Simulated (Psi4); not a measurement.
**HSE06/def2-SVP (core potential) run of CH6O3Sn (SMILES C[Sn](O)(O)O)**

What is the vertical ionisation energy of CH6O3Sn at HSE06/def2-SVP (core potential)? 

The results are computed with Psi4 1.11.

7 further runs of the same task are left out: 6 that didn't finish, 1 set aside as unsound or not needed. Runs told in other sessions of the task aren't counted.

## 1. The structure to begin with

The species is CH6O3Sn (11 atoms), meant as a singlet with charge 0. As SMILES, `C[Sn](O)(O)O`. The shape is that of a PBE0-D4/def2-TZVP optimisation. This is one conformer, not always the lowest.

Bond lengths: C1–Sn2 2.109 Å, Sn2–O3 1.959 Å, Sn2–O4 1.959 Å, Sn2–O5 1.959 Å, C1–H6 1.089 Å, C1–H7 1.089 Å, C1–H8 1.089 Å, O3–H9 0.961 Å, O4–H10 0.961 Å, O5–H11 0.961 Å. Some angles: C1–Sn2–O3 112.6°, C1–Sn2–O4 112.6°, C1–Sn2–O5 112.6°, O3–Sn2–O4 106.2°, O3–Sn2–O5 106.2°, O4–Sn2–O5 106.2°, Sn2–C1–H6 109.0°, Sn2–C1–H7 109.1°, Sn2–C1–H8 109.0°, Sn2–O3–H9 111.8°.

## 2. A single-point energy at HSE06/def2-SVP (core potential)

Input file run.py:

```python
import psi4

psi4.set_memory('2200 MB')
psi4.set_num_threads(1)
psi4.core.set_output_file('run.log', False)

m = psi4.geometry("""
0 1
C
Sn 1 2.108701
O 2 1.959427 1 112.55584
O 2 1.95942 3 106.2045 1 123.62201
O 2 1.959434 4 106.1926 3 -112.7706
H 1 1.089022 2 109.04931 4 -32.86773
H 1 1.08903 6 109.89108 2 -119.48331
H 1 1.089035 6 109.88951 7 -121.04142
H 3 0.960904 2 111.82647 4 -6.31833
H 4 0.960906 2 111.81589 3 106.52736
H 5 0.960908 2 111.82382 4 106.52137
symmetry c1
""")

options = {'puream': True, 'e_convergence': 1e-09, 'd_convergence': 1e-08, 'scf_type': 'pk', 'dft_radial_points': 99, 'dft_spherical_points': 590}
psi4.set_options(options)

e, wfn = psi4.energy('hse06/def2-SVP', molecule=m, return_wfn=True)
print(f'hse06/def2-SVP energy: {e:.10f} Eh')
for k, v in sorted(psi4.core.scalar_variables().items()):
    print(f'{k:45s} {v:18.10f}')
```

Started as:

```console
$ python run.py
```

run.log:

```text
[...]
    !!!  WARNING: ECP capability is in beta. Please check occupations closely.  !!!
[...]
  Running in c1 symmetry.
[...]
  Nuclear repulsion =  302.222059264142786
[...]
  Multiplicity = 1
[...]
  Nalpha       = 29
  Nbeta        = 29
[...]
    Number of basis functions: 112
[...]
   @RKS iter   1:  -480.62171308842852   -1.46017e+00   1.10090e-02 ADIIS/DIIS
[...]
   @RKS iter  11:  -481.25303462550670    3.35376e-12   2.51148e-09 DIIS
[...]
    Orbital Energies [Eh]
    ---------------------
    Doubly Occupied:
       1A    -19.178861     2A    -19.178838     3A    -19.178835
       4A    -10.237194     5A     -5.144674     6A     -3.479302
       7A     -3.479301     8A     -3.476450     9A     -1.066698
      10A     -1.066695    11A     -1.049792    12A     -1.042984
      13A     -1.042984    14A     -0.965574    15A     -0.930868
      16A     -0.930866    17A     -0.706947    18A     -0.524110
      19A     -0.464870    20A     -0.464856    21A     -0.418983
      22A     -0.418976    23A     -0.378830    24A     -0.346786
      25A     -0.324884    26A     -0.324863    27A     -0.291339
      28A     -0.291330    29A     -0.283028
[...]
  @RKS Final Energy:  -481.25303462550670
   => Energetics <=
    Nuclear Repulsion Energy =            302.2220592641427857
    One-Electron Energy =               -1345.0111503524990439
    Two-Electron Energy =                 601.4951158224835126
    DFT Exchange-Correlation Energy =     -39.9590593596340540
    Empirical Dispersion Energy =           0.0000000000000000
    VV10 Nonlocal Energy =                  0.0000000000000000
    Total Energy =                       -481.2530346255067002
[...]
 Multipole Moments:
 ------------------------------------------------------------------------------------
     Multipole            Electronic (a.u.)      Nuclear  (a.u.)        Total (a.u.)
 ------------------------------------------------------------------------------------
 L = 1.  Multiply by 2.5417464519 to convert [e a0] to [Debye]
 Dipole X            :         -0.0014900            0.0020151            0.0005251
 Dipole Y            :          0.0024155           -0.0023204            0.0000951
 Dipole Z            :          0.1869372           -0.2250569           -0.0381197
 Magnitude           :                                                    0.0381234
[...]
```

On the terminal:

```text
hse06/def2-SVP energy: -481.2530346255 Eh
CURRENT ENERGY                                   -481.2530346255
CURRENT REFERENCE ENERGY                         -481.2530346255
DD SOLVATION ENERGY                                 0.0000000000
DFT FUNCTIONAL TOTAL ENERGY                      -481.2530346255
DFT TOTAL ENERGY                                 -481.2530346255
DFT VV10 ENERGY                                     0.0000000000
DFT XC ENERGY                                     -39.9590593596
GRID ELECTRONS ALPHA                               28.9999992385
GRID ELECTRONS BETA                                28.9999992385
GRID ELECTRONS TOTAL                               57.9999984770
NUCLEAR REPULSION ENERGY                          302.2220592641
ONE-ELECTRON ENERGY                             -1345.0111503525
PCM POLARIZATION ENERGY                             0.0000000000
PE ENERGY                                           0.0000000000
SCF ITERATION ENERGY                             -481.2530346255
SCF ITERATIONS                                     11.0000000000
SCF TOTAL ENERGY                                 -481.2530346255
TWO-ELECTRON ENERGY                               601.4951158225
XC GRID RADIAL POINTS                              99.0000000000
XC GRID SPHERICAL POINTS                          590.0000000000
XC GRID TOTAL POINTS                           608725.0000000000
```

Run time: 35 s. Hardware: 1 thread of Intel Xeon 6975P-C (Granite Rapids), shared host; peak memory 1 GiB.

## 3. The doublet cation, same level

Input file input.dat:

```
memory 2200 mb

molecule {
  1 2
  C     -3.08928647     1.55231553     0.30464275
  Sn     0.45772946    -0.22967731    -0.04514556
  O      1.24413899    -2.40762447     2.84426458
  O      3.24654948     2.19244135    -0.30265854
  O      0.67758020    -2.38092264    -3.05088724
  H     -2.85802179     3.30925059     1.35100300
  H     -3.83017250     1.94853440    -1.57400958
  H     -4.37329868     0.30014520     1.31392657
  H      2.89574072    -2.06620765     3.51727165
  H      4.33401128     1.82243298    -1.70901162
  H      1.29502931    -4.04070689    -2.64939603
  units au
  symmetry c1
}

set {
  reference            uks
  puream               true
  e_convergence        1e-09
  d_convergence        1e-08
  scf_type             pk
  dft_radial_points    99
  dft_spherical_points 590
  maxiter              100
}

result, w = energy('hse06/def2-SVP', return_wfn=True)
oeprop(w, 'LOWDIN_CHARGES', 'DIPOLE', 'MAYER_INDICES')
```

Started as:

```console
$ psi4 -n 1 input.dat output.dat
```

output.dat:

```text
[...]
    !!!  WARNING: ECP capability is in beta. Please check occupations closely.  !!!
[...]
  Running in c1 symmetry.
[...]
  Nuclear repulsion =  302.222051869139761
[...]
  Multiplicity = 2
[...]
  Nalpha       = 29
  Nbeta        = 28
[...]
    Number of basis functions: 112
[...]
   @UKS iter   1:  -480.38497483845151   -1.18467e+00   9.44488e-03 ADIIS/DIIS
[...]
   @UKS iter  25:  -480.88040206406117    1.36424e-12   3.19832e-09 DIIS
[...]
   @S^2 Observed:                7.625655284E-01
[...]
    Orbital Energies [Eh]
    ---------------------
    Alpha Occupied:
       1A    -19.434850     2A    -19.434826     3A    -19.434823
       4A    -10.456196     5A     -5.381168     6A     -3.714917
       7A     -3.714916     8A     -3.714499     9A     -1.305036
      10A     -1.305032    11A     -1.288261    12A     -1.278550
      13A     -1.278549    14A     -1.213859    15A     -1.177615
      16A     -1.177611    17A     -0.919176    18A     -0.757174
      19A     -0.700251    20A     -0.700236    21A     -0.621808
      22A     -0.621802    23A     -0.615426    24A     -0.582000
      25A     -0.576188    26A     -0.576172    27A     -0.537834
      28A     -0.537815    29A     -0.536995
    Alpha Virtual:
[...]
  @UKS Final Energy:  -480.88040206406117
   => Energetics <=
    Nuclear Repulsion Energy =            302.2220518691397615
    One-Electron Energy =               -1331.5122740541469284
    Two-Electron Energy =                 588.0581130308934235
    DFT Exchange-Correlation Energy =     -39.6482929099473935
    Empirical Dispersion Energy =           0.0000000000000000
    VV10 Nonlocal Energy =                  0.0000000000000000
    Total Energy =                       -480.8804020640611725
  UHF NO Occupations:
  HONO-2 :   27  A 1.9981361
  HONO-1 :   28  A 1.9977744
[...]
 Multipole Moments:
 ------------------------------------------------------------------------------------
     Multipole            Electronic (a.u.)      Nuclear  (a.u.)        Total (a.u.)
 ------------------------------------------------------------------------------------
 L = 1.  Multiply by 2.5417464519 to convert [e a0] to [Debye]
 Dipole X            :          0.1743987           -0.2015277           -0.0271290
 Dipole Y            :         -0.0850331            0.0980446            0.0130116
 Dipole Z            :         -0.0185258            0.0208691            0.0023433
 Magnitude           :                                                    0.0301791
[...]
```

It took 89 s on 1 thread of Intel Xeon 6975P-C (Granite Rapids), shared host; peak memory 1 GiB.

## 4. Results

Level: HSE06/def2-SVP (core potential).

```
                                          quantity          value
                     singlet CH6O3Sn: total energy  -481.25303 Eh
                    singlet CH6O3Sn: dipole moment         0.10 D
                      singlet CH6O3Sn: HOMO energy       -7.70 eV
                      singlet CH6O3Sn: LUMO energy       -0.77 eV
                    singlet CH6O3Sn: HOMO–LUMO gap        6.93 eV
                      doublet cation: total energy  -480.88040 Eh
doublet cation: HOMO energy (highest over α and β)      -13.65 eV
 doublet cation: LUMO energy (lowest over α and β)      -12.58 eV
                              doublet cation: ⟨S²⟩          0.763
vertical ionisation energy (to the doublet cation)      10.140 eV
```

In words: Removing an electron at fixed nuclei costs 10.14 eV (978 kJ/mol). −ε(HOMO) before ionisation, 7.70 eV, is 2.44 eV below this ionisation energy.
